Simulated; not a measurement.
# HfSi5: from a guess to a relaxed structure, part 3 of 4

The task: take a trial cell of HfSi5 to zero force and stress.

DFT PBE, scalar-relativistic, plane waves, PAW.

## Step 4: Full relaxation

The end of the coarse run is made exact in the group found at a tolerance of 0.06 Å and reduced to its primitive cell.

input.yaml

```yaml
crystal:
  lattice:
    - [4.9455211501, 0.0, 0.0]
    - [-2.4727605751, 4.282946951, 0.0]
    - [0.0, 0.0, 4.4282760815]
  atoms:
    - { symbol: Hf, position: [0.0, 0.0, 0.0] }
    - { symbol: Si, position: [0.5, 0.0, 0.5] }
    - { symbol: Si, position: [0.5, 0.5, 0.5] }
    - { symbol: Si, position: [0.0, 0.5, 0.5] }
    - { symbol: Si, position: [0.3333333333, 0.6666666667, 0.0] }
    - { symbol: Si, position: [0.6666666667, 0.3333333333, 0.0] }
basis:
  ecutwfc: 420
kpoints:
  mp_grid: { grid: [12, 12, 8] }
hamiltonian:
  xc: pbe
scf:
  occupations: { method: gaussian, width: 0.1 }
output:
  forces: true
  stress: true
  eigenvalues: true
  write_density: true
  write_potential: true
  elf: true
  volumetric_format: npy
relax:
  adjacent_minimum: "off"
  f_tol: 0.01
  max_steps: 80
  cell: { stress_tol: 0.05 }
```

Run with:

```
$ dft run input.yaml --threads 1 --pin off --max-ram 2560MiB --backend cpu --events-out ev --progress --plain --runs-dir out
```

Standard output:

```text
Warning: RAYON_NUM_THREADS=1 ignored (pool sized by the plan → 1); use --threads N
Engine: dft, x86_64-unknown-linux-gnu
Pseudopotentials: kind: paw
Pseudopotential: Hf, paw, valence charge 26, recommended cutoff 420 eV (normal), Hf.paw
Pseudopotential: Si, paw, valence charge 4, recommended cutoff 420 eV (normal), Si.paw
Functional definition: PBE
  parameter kappa = 0.804
  parameter beta = 0.06672455060314922
  exchange = pbe_x(kappa = kappa, mu = beta*pi^2/3)
  correlation = pbe_c(beta = beta)
Crystal: 6 atoms, lattice volume = 93.797 Å³
Basis set: ecut = 420 eV, 1797 PW (Γ), exchange–correlation on 72×72×60 points (8 copies of the dense FFT grid, shifted against one another)
Bands: 29, of which v1, the nominal top of the filled ones, is band 23 counted from 1 (22 counted from 0)
Symmetry: 24 space group operations
Space group: P6/mmm (ITA 191), of the structure as read, at distance tolerance 4.5e-5 Å
k-points: 95 of 1152
Non-local potential: Hf, projectors of the file, l = 0: 3, l = 1: 2, l = 2: 2, l = 3: 3
Non-local potential: Si, projectors of the file, l = 0: 2, l = 1: 2, l = 2: 2
PAW form: soft (Blöchl's): semilocal exchange-correlation on the pseudo side does not see the compensation charge
PAW one-centre angular grid: Hf, 590 points (default); XC on 64 Gauss nodes
PAW one-centre angular grid: Si, 110 points (default); XC on 64 Gauss nodes
Initial density: superposition of atomic densities (neutral atoms: chi_scale 0, normalization atom), corrected by the library's trained network
Initial wavefunctions: pseudopotential atomic-orbital guess
Functional: x = pbe(κ = 0.804, μ = 0.2195149727645171), c = pbe(β = 0.06672455060314922)
SCF iter   1: F=—  HF=-18898.577091 eV  |F-HF|=—  |Δ(HF+E_count)|=         —  Δρ=5.43e-3  dr2=8.13e-2  ethr=1.77e-3  ⟨swp⟩=5.7  Hψ=11894  notcnv=0
preconditioner: auto → Kerker (q_TF=auto, 2.423 Å⁻¹)  [metal: Δε(μ)=0.007 eV  Ē_g=9.914 eV  σ=0.100 eV  W_gap=0.04  n_scr=20 (ndim 8)  ℏωp=23.6 eV  f_vac=0.000  D(μ)=3.96/eV (n_scr^D=26)]
SCF iter   2: F=—  HF=-18898.566342 eV  |F-HF|=—  |Δ(HF+E_count)|=   1.07e-2  Δρ=2.80e-3  dr2=1.59e-2  ethr=1.77e-4  ⟨swp⟩=1.1  Hψ=3526  notcnv=0
SCF iter   3: F=—  HF=-18898.563884 eV  |F-HF|=—  |Δ(HF+E_count)|=   2.46e-3  Δρ=9.00e-4  dr2=1.17e-3  ethr=3.46e-5  ⟨swp⟩=2.0  Hψ=4398  notcnv=0
SCF iter   4: F=—  HF=-18898.563164 eV  |F-HF|=—  |Δ(HF+E_count)|=   7.20e-4  Δρ=4.79e-4  dr2=2.64e-4  ethr=2.54e-6  ⟨swp⟩=2.0  Hψ=4863  notcnv=0
SCF iter   5: F=—  HF=-18898.563075 eV  |F-HF|=—  |Δ(HF+E_count)|=   8.96e-5  Δρ=1.06e-4  dr2=1.13e-5  ethr=5.74e-7  ⟨swp⟩=2.1  Hψ=4559  notcnv=0
SCF iter   6: F=—  HF=-18898.563060 eV  |F-HF|=—  |Δ(HF+E_count)|=   1.50e-5  Δρ=2.31e-5  dr2=5.96e-7  ethr=2.46e-8  ⟨swp⟩=2.0  Hψ=4858  notcnv=0
SCF iter   7: F=-18898.563059 eV  HF=-18898.563059 eV  |F-HF|=1.58e-8  |Δ(HF+E_count)|=   2.97e-7  Δρ=4.54e-6  dr2=4.01e-8  ethr=2.17e-10  ⟨swp⟩=11.9  Hψ=22155  notcnv=0
SCF 1 converged in 7 iterations: F = -18898.563059 eV  dr2 = 4.01e-8
relax step   1: F+E_penalty+E_count = -18898.56305926 eV  Δ(F+E_penalty+E_count) = +0.000e0 eV  max|allowed force component| = 2.899e-16 eV/Å  Δτ_max = 0.0000 Å  P = +0.343 GPa  Ω = 93.797 Å³  (7 SCF iters, dr2 threshold 1.00e-7 eV, accepted)
Crystal: 6 atoms, lattice volume = 94.012 Å³
Basis set: ecut = 420 eV, 1821 PW (Γ), exchange–correlation on 72×72×60 points (8 copies of the dense FFT grid, shifted against one another)
Initial density: handed on by an earlier stage of this run
Initial wavefunctions: those handed on with the density
iter 1 solved again at ethr=2.36e-6 eV; its pass at ethr=3.10e-3 eV (dr2=1.08e-3 eV) is discarded
SCF iter   1: F=—  HF=-18898.573201 eV  |F-HF|=—  |Δ(HF+E_count)|=         —  Δρ=9.93e-4  dr2=1.24e-3  ethr=2.36e-6  ⟨swp⟩=2.3  Hψ=14796  notcnv=0
preconditioner: auto → Kerker (q_TF=auto, 2.422 Å⁻¹)  [metal: Δε(μ)=0.021 eV  Ē_g=9.894 eV  σ=0.100 eV  W_gap=0.12  n_scr=20 (ndim 8)  ℏωp=23.6 eV  f_vac=0.000  D(μ)=4.31/eV (n_scr^D=28)]
SCF iter   2: F=—  HF=-18898.572946 eV  |F-HF|=—  |Δ(HF+E_count)|=   2.55e-4  Δρ=6.03e-4  dr2=4.77e-4  ethr=2.36e-6  ⟨swp⟩=1.0  Hψ=2756  notcnv=0
SCF iter   3: F=—  HF=-18898.572757 eV  |F-HF|=—  |Δ(HF+E_count)|=   1.89e-4  Δρ=7.38e-5  dr2=9.96e-6  ethr=1.04e-6  ⟨swp⟩=2.5  Hψ=4028  notcnv=0
SCF iter   4: F=—  HF=-18898.572756 eV  |F-HF|=—  |Δ(HF+E_count)|=   4.17e-7  Δρ=4.76e-5  dr2=3.50e-6  ethr=2.17e-8  ⟨swp⟩=2.0  Hψ=4956  notcnv=0
SCF iter   5: F=-18898.572754 eV  HF=-18898.572754 eV  |F-HF|=2.72e-7  |Δ(HF+E_count)|=   2.24e-6  Δρ=1.97e-5  dr2=4.84e-7  ethr=1.30e-9  ⟨swp⟩=7.3  Hψ=19977  notcnv=0
SCF 2 converged in 5 iterations: F = -18898.572754 eV  dr2 = 4.84e-7
relax step   2: F+E_penalty+E_count = -18898.57275385 eV  Δ(F+E_penalty+E_count) = -9.695e-3 eV  max|allowed force component| = 7.864e-17 eV/Å  Δτ_max = 0.0000 Å  P = -0.144 GPa  Ω = 94.012 Å³  energy of the carried Pulay correction = -4.433e-5 eV  (5 SCF iters, dr2 threshold 6.00e-7 eV, accepted)
Crystal: 6 atoms, lattice volume = 93.559 Å³
Basis set: ecut = 420 eV, 1843 PW (Γ), exchange–correlation on 72×72×60 points (8 copies of the dense FFT grid, shifted against one another)
iter 1 solved again at ethr=1.03e-4 eV; its pass at ethr=3.10e-3 eV (dr2=4.75e-2 eV) is discarded
SCF iter   1: F=—  HF=-18898.608511 eV  |F-HF|=—  |Δ(HF+E_count)|=         —  Δρ=6.50e-3  dr2=5.02e-2  ethr=1.03e-4  ⟨swp⟩=1.9  Hψ=18161  notcnv=0
preconditioner: auto → Kerker (q_TF=auto, 2.424 Å⁻¹)  [metal: Δε(μ)=0.014 eV  Ē_g=9.989 eV  σ=0.100 eV  W_gap=0.08  n_scr=20 (ndim 8)  ℏωp=23.7 eV  f_vac=0.000  D(μ)=3.41/eV (n_scr^D=26)]
SCF iter   2: F=—  HF=-18898.598185 eV  |F-HF|=—  |Δ(HF+E_count)|=   1.03e-2  Δρ=4.01e-3  dr2=1.91e-2  ethr=1.03e-4  ⟨swp⟩=1.3  Hψ=3051  notcnv=0
SCF iter   3: F=—  HF=-18898.592638 eV  |F-HF|=—  |Δ(HF+E_count)|=   5.55e-3  Δρ=5.11e-4  dr2=3.21e-4  ethr=4.15e-5  ⟨swp⟩=2.2  Hψ=4628  notcnv=0
SCF iter   4: F=—  HF=-18898.592251 eV  |F-HF|=—  |Δ(HF+E_count)|=   3.87e-4  Δρ=3.86e-4  dr2=2.96e-4  ethr=6.97e-7  ⟨swp⟩=3.0  Hψ=5880  notcnv=0
SCF iter   5: F=—  HF=-18898.592136 eV  |F-HF|=—  |Δ(HF+E_count)|=   1.16e-4  Δρ=1.60e-4  dr2=4.49e-5  ethr=6.43e-7  ⟨swp⟩=2.0  Hψ=4398  notcnv=0
SCF iter   6: F=—  HF=-18898.592123 eV  |F-HF|=—  |Δ(HF+E_count)|=   1.26e-5  Δρ=5.24e-5  dr2=5.81e-6  ethr=9.77e-8  ⟨swp⟩=2.1  Hψ=4467  notcnv=0
SCF iter   7: F=-18898.592122 eV  HF=-18898.592122 eV  |F-HF|=1.08e-8  |Δ(HF+E_count)|=   1.42e-6  Δρ=8.19e-6  dr2=6.92e-8  ethr=1.30e-9  ⟨swp⟩=11.7  Hψ=28109  notcnv=0
SCF 3 converged in 7 iterations: F = -18898.592122 eV  dr2 = 6.92e-8
relax step   3: F+E_penalty+E_count = -18898.59212159 eV  Δ(F+E_penalty+E_count) = -1.937e-2 eV  max|allowed force component| = 1.665e-16 eV/Å  Δτ_max = 0.0000 Å  P = -0.575 GPa  Ω = 93.559 Å³  energy of the carried Pulay correction = +3.389e-5 eV  (7 SCF iters, dr2 threshold 6.00e-7 eV, accepted)
[... 11 lines left out ...]
relax step   4: F+E_penalty+E_count = -18898.60156685 eV  Δ(F+E_penalty+E_count) = -9.445e-3 eV  max|allowed force component| = 1.634e-16 eV/Å  Δτ_max = 0.0000 Å  P = -0.486 GPa  Ω = 93.720 Å³  energy of the carried Pulay correction = +8.657e-6 eV  (7 SCF iters, dr2 threshold 6.00e-7 eV, accepted)
[... 11 lines left out ...]
relax step   5: F+E_penalty+E_count = -18898.60881300 eV  Δ(F+E_penalty+E_count) = -7.246e-3 eV  max|allowed force component| = 1.634e-16 eV/Å  Δτ_max = 0.0000 Å  P = -0.193 GPa  Ω = 93.184 Å³  energy of the carried Pulay correction = +1.119e-4 eV  (6 SCF iters, dr2 threshold 6.00e-7 eV, accepted)
[... 9 lines left out ...]
relax step   6: F+E_penalty+E_count = -18898.60935063 eV  Δ(F+E_penalty+E_count) = -5.376e-4 eV  max|allowed force component| = 1.542e-16 eV/Å  Δτ_max = 0.0000 Å  P = +0.032 GPa  Ω = 92.999 Å³  energy of the carried Pulay correction = +1.496e-4 eV  (5 SCF iters, dr2 threshold 3.46e-7 eV, accepted)
[... 10 lines left out ...]
relax step   7: F+E_penalty+E_count = -18898.60942356 eV  Δ(F+E_penalty+E_count) = -7.293e-5 eV  max|allowed force component| = 8.635e-17 eV/Å  Δτ_max = 0.0000 Å  P = +0.031 GPa  Ω = 92.999 Å³  stress off target by 5.31e-2 GPa  SCF on the basis re-selected at this cell (its energy is not comparable with the rows above)  (6 SCF iters)
[... 10 lines left out ...]
relax step   8: F+E_penalty+E_count = -18898.60942668 eV  Δ(F+E_penalty+E_count) = -3.123e-6 eV  max|allowed force component| = 1.758e-16 eV/Å  Δτ_max = 0.0000 Å  P = -0.002 GPa  Ω = 93.026 Å³  energy of the carried Pulay correction = -5.394e-6 eV  (5 SCF iters, dr2 threshold 7.06e-9 eV, accepted)
iter 1 solved again at ethr=1.59e-7 eV; its pass at ethr=3.10e-3 eV (dr2=7.32e-5 eV) is discarded
SCF iter   1: F=—  HF=-18898.609473 eV  |F-HF|=—  |Δ(HF+E_count)|=         —  Δρ=2.08e-6  dr2=4.19e-9  ethr=1.59e-7  ⟨swp⟩=3.0  Hψ=19233  notcnv=0
eigensolver tolerance schedule: the retry pair's looser diagonalisation over-reported the residual by 17471.04 of it (diagonalisation noise at 8.73 of the residual, at the tolerance the schedule requests for it); recorded, not acted on — ethr = c·dr2/N_el stays at c = 1.0e-1
preconditioner: auto → Kerker (q_TF=auto, 2.426 Å⁻¹)  [metal: Δε(μ)=0.005 eV  Ē_g=9.983 eV  σ=0.100 eV  W_gap=0.03  n_scr=20 (ndim 8)  ℏωp=23.7 eV  f_vac=0.000  D(μ)=3.72/eV (n_scr^D=26)]
SCF iter   2: F=—  HF=-18898.609430 eV  |F-HF|=—  |Δ(HF+E_count)|=   4.28e-5  Δρ=1.16e-6  dr2=1.81e-9  ethr=9.11e-12  ⟨swp⟩=3.1  Hψ=6865  notcnv=0
SCF iter   3: F=—  HF=-18898.609430 eV  |F-HF|=—  |Δ(HF+E_count)|=  1.46e-10  Δρ=7.40e-7  dr2=8.37e-10  ethr=3.94e-12  ⟨swp⟩=1.2  Hψ=2888  notcnv=0
SCF iter   4: F=—  HF=-18898.609430 eV  |F-HF|=—  |Δ(HF+E_count)|=  6.91e-11  Δρ=3.46e-7  dr2=1.21e-10  ethr=1.82e-12  ⟨swp⟩=2.0  Hψ=4515  notcnv=0
SCF iter   5: F=-18898.609430 eV  HF=-18898.609430 eV  |F-HF|=0.00e0  |Δ(HF+E_count)|=  5.46e-11  Δρ=1.81e-7  dr2=2.11e-11  ethr=1.00e-12  ⟨swp⟩=6.1  Hψ=13016  notcnv=0
SCF 9 converged in 5 iterations: F = -18898.609430 eV  dr2 = 2.11e-11
relax step   9: F+E_penalty+E_count = -18898.60942989 eV  Δ(F+E_penalty+E_count) = -3.213e-6 eV  max|allowed force component| = 1.419e-16 eV/Å  Δτ_max = 0.0000 Å  P = -0.002 GPa  Ω = 93.026 Å³  stress off target by 2.92e-3 GPa  SCF on the basis re-selected at this cell (its energy is not comparable with the rows above)  (5 SCF iters)
basis re-selected at this cell: Δ(F+E_penalty+E_count) = -3.213e-6 eV, ΔP = +0.000 GPa vs the last step (what re-selecting the basis moved, of the pressure what is left beyond the Pulay correction that the steps carried, after the strain that the cell walked since its last selection, with what the two solves' SCF thresholds leave and, on support functions, any second-order correction that the steps lacked; it is no measure of the basis error at this ecutwfc). This SCF's stress stands 2.92e-3 GPa from its target on what of the cell is left free (relax.cell.stress_tol is 5.00e-2 GPa) and its largest allowed force component is 1.42e-16 eV/Å (relax.f_tol is 1.00e-2 eV/Å): within both
SCF converged after 5 iterations
Free energy (F): -18898.609430 eV
Harris-Foulkes:  -18898.609430 eV  (|F-HF|=0.00e0)
Internal energy: -18898.590812 eV  (E = F + TS)
E sigma→0 (E₀):  -18898.600121 eV
Entropy (-TS):   -0.018618 eV (-3.103 meV/atom)
Fermi energy:    13.293774 eV
--- Per-component energies (eV) ---
  E_band       = -12.181100
  E_kinetic    = 632.855670
  E_local      = -7121.948236  (includes V_loc(G=0)·N_el)
  E_nonlocal   = -1118.777531
  E_hartree    = 3342.853998
  E_xc         = -581.215399
  E_vxc        = -507.034497  (∫ρ·V_xc dr)
  E_paw        = -9487.334210  (= ΣΔE_a)
  E_vpaw       = 1417.015282  (= ΣTr[D̂ρ^β])
  E_aug_tail   = 0.000030  (compensation charges beyond the density's cutoff)
  E_ewald      = -4565.025134
  E_smearing   = -0.018618  (= −TS)
  E_closure    = 0.000000  (closes the sum)
  Σ components = -18898.609430   (vs F -18898.609430, Δ=0.00e0)
--- Forces (eV/Å), atoms counted from 1 ---
  atom   1  Hf     0.00000000     0.00000000     0.00000000
  atom   2  Si     0.00000000     0.00000000     0.00000000
  atom   3  Si    -0.00000000     0.00000000     0.00000000
  atom   4  Si    -0.00000000     0.00000000     0.00000000
  atom   5  Si     0.00000000     0.00000000     0.00000000
  atom   6  Si    -0.00000000    -0.00000000    -0.00000000
  max |Σ_I F_I| component: 3.70e-17 eV/Å
--- Stress (GPa, compression-positive) ---
       -0.002920       0.000000       0.000000
        0.000000      -0.002920       0.000000
        0.000000       0.000000       0.001275
  P = ⅓ Tr σ = -0.0015 GPa (-0.015 kbar)
--- Band table (eV; the first three rows and the last of 95) ---
  k-point 0: bands = ["-49.4800", "-18.2049", "-18.0613", "-18.0613", "-0.9786", "0.4992", "0.5035", "0.5035", "0.5303", "0.5303", "0.5807", "0.5926", "4.5105", "5.9069", "5.9069", "6.8877", "7.0215", "8.8940", "8.8940", "11.6261", "11.9445", "12.8039", "13.3416", "13.3416", "13.3821", "13.3821", "13.4349", "13.4349", "16.3340"]
  k-point 1: bands = ["-49.4800", "-18.2075", "-18.0610", "-18.0610", "-0.8540", "0.4990", "0.5039", "0.5039", "0.5301", "0.5301", "0.5809", "0.5926", "4.6211", "5.2034", "6.0287", "6.0287", "8.8636", "8.9066", "8.9066", "10.5914", "11.7004", "11.7004", "11.8738", "13.2348", "13.2348", "14.3752", "15.0634", "15.0634", "16.5226"]
  k-point 2: bands = ["-49.4799", "-18.2139", "-18.0604", "-18.0604", "-0.4864", "0.4990", "0.5048", "0.5048", "0.5294", "0.5294", "0.5816", "0.5926", "3.6595", "4.9433", "6.3931", "6.3931", "8.9374", "8.9374", "9.1255", "10.2043", "10.2043", "10.8135", "12.6534", "12.8470", "12.8470", "16.3528", "16.3528", "16.4968", "16.8018"]
  k-point 94: bands = ["-49.4798", "-18.2219", "-18.0638", "-18.0638", "0.4981", "0.5039", "0.5039", "0.5276", "0.5276", "0.5871", "0.5896", "2.1996", "2.1996", "3.5715", "3.5715", "5.8915", "6.8034", "10.2452", "10.2452", "11.6033", "11.6033", "13.1269", "14.1569", "15.1445", "15.8587", "15.8587", "15.8652", "15.8652", "16.2428"]
--- Relaxed structure (7 steps of the walk, 7 accepted, 2 SCFs on fresh bases) ---
  F+E_penalty+E_count = -18898.60942989 eV   max|allowed force component| = 1.419e-16 eV/Å   (the final SCF, on the basis selected at the relaxed cell)
  cell:  # Å, volume = 93.0256 Å³
    - [5.028271002830845, 2.93505249379366e-11, -1.274816130906794e-29]
    - [-2.514135501440841, 4.354610425549492, -1.8914719242272266e-18]
    - [3.708908949511995e-34, -1.9556534266705335e-18, 4.248491158441102]
  atoms:
    - { symbol: Hf, position: [-1.3470150194783708e-36, 1.7487322741270286e-35, -3.020252860602755e-37] }
    - { symbol: Si, position: [0.5, 1.0392722425201846e-28, 0.49999999999999994] }
    - { symbol: Si, position: [0.49999999999999994, 0.49999999999999994, 0.49999999999999994] }
    - { symbol: Si, position: [1.1227487855224945e-19, 0.49999999999999994, 0.49999999999999994] }
    - { symbol: Si, position: [0.33333333333333326, 0.6666666666666666, -9.62964972193618e-35] }
    - { symbol: Si, position: [0.6666666666666666, 0.3333333333333333, 1.4444474582904269e-34] }
```

It took 2.1 min on 1 thread of AMD EPYC 7R32 (Zen 2), shared host; peak memory 0.54 GiB.

The steps of the relaxation:

```csv
step,E - E(step 1) (eV/cell),largest force component (eV/Å),pressure (GPa),volume (Å³)
1,0.0000,0.0000,0.34,93.80
2,-0.0097,0.0000,-0.14,94.01
3,-0.0291,0.0000,-0.57,93.56
4,-0.0385,0.0000,-0.49,93.72
5,-0.0458,0.0000,-0.19,93.18
6,-0.0463,0.0000,0.03,93.00
7,-0.0464,0.0000,0.03,93.00
8,-0.0464,0.0000,0.00,93.03
9,-0.0464,0.0000,0.00,93.03
```

Step 1 is the start. Steps 7, 9 each repeat the geometry before them on a plane-wave basis chosen anew, so the energy can jump there without any move.

|  | before | after | change |
| --- | --- | --- | --- |
| a (Å) | 4.946 | 5.028 | +1.7 % |
| b (Å) | 4.946 | 5.028 | +1.7 % |
| c (Å) | 4.428 | 4.248 | -4.1 % |
| volume (Å³/atom) | 15.63 | 15.50 | -0.8 % |
| shortest distance (Å) | 2.473 | 2.514 | +1.7 % |
| space group (0.01 Å) | P6/mmm | P6/mmm | same |

Forces and stress were held to the start's 24 operations: a distortion of lower symmetry was not tested.

Density in a lattice plane of the grid's cell (edges 5.03 and 5.03 Å, at 0.000 of the third edge), which holds Hf and Si.

Ten even steps from '0' (0.07 e/Å³) to '9' (35.44 e/Å³):
```
752000000000000000001257
310000000000000000001234
000000000000000000000111
000000000000000000000000
000000000000000000000000
000000000000000000000000
000000000000000000000000
000000000000000000000000
000000000000000000000000
000000000000000000000000
000000000000000000000000
000000000000000000000000
000000000000000000000000
000000000000000000000000
000000000000000000000000
000000000000000000000000
011100000000000000000000
343210000000000000000001
775210000000000000000025
984100000000000000000148
```
Columns run along the first of these edges and rows up along the second, over one cell in 24 and 20 even steps from the bottom left corner. Atoms in the plane (fractional): Hf at (1.00, 0.00), Si at (0.33, 0.67), Si at (0.67, 0.33).

ELF in the same plane.

Ten even steps from ' ' (0.16) to '@' (0.84):
```
@@@@@@**::  ..::----------------::    ::##@@@@@@
@@%%**::  ..==++****++++++****++--    --##@@@@@@
##==..  ::++##%%##******##%%%%**--    --**%%%%%%
..    ::**%%@@%%**==--++%%@@%%**--    ..--====--
    ::**%%%%##++--::::++%%@@%%**--              
..::==##%%##==--====::++%%%%##==::..............
::--++##**==::==**----++##**==--::--====++==--::
::--++**++--::----::==**++==----==**##%%%%**++--
::--==****++======++**++--::--==**%%@@@@%%##++--
::--++**##%%%%%%##**++--::--++**##%%%%%%##**++--
::--++##%%@@@@%%**==--::--++**++======++****==--
::--++**%%%%##**==----==++**==::----::--++**++--
::::--==++====--::--==**##++----**==::==**##++--
................::==##%%%%++::====--==##%%##==::
                --**%%@@%%++::::--++##%%%%**::  
..--====--..    --**%%@@%%++--==**%%@@%%**::    
##%%%%%%**--    --**%%%%##******##%%##++::  ..==
@@@@@@@@##--    --++****++++++****++==..  ::**%%
@@@@@@@@##::    ::----------------::..  ::**@@@@
%%@@@@%%++..  ..::::::::::::::::::..  ..++%%@@@@
```
Columns run along the first of these edges and rows up along the second, over one cell in 24 and 20 even steps from the bottom left corner. Atoms in the plane (fractional): Hf at (1.00, 0.00), Si at (0.33, 0.67), Si at (0.67, 0.33).

Both are smooth fields of the valence electrons: close to the nuclei they are not physical.

The highest ELF values outside the cores: 0.79 in the shell around Si, 0.9 Å from Si; 0.71 on the Si–Si line, 0.9 Å from Si.

(Part 3 of 4 ends here.)
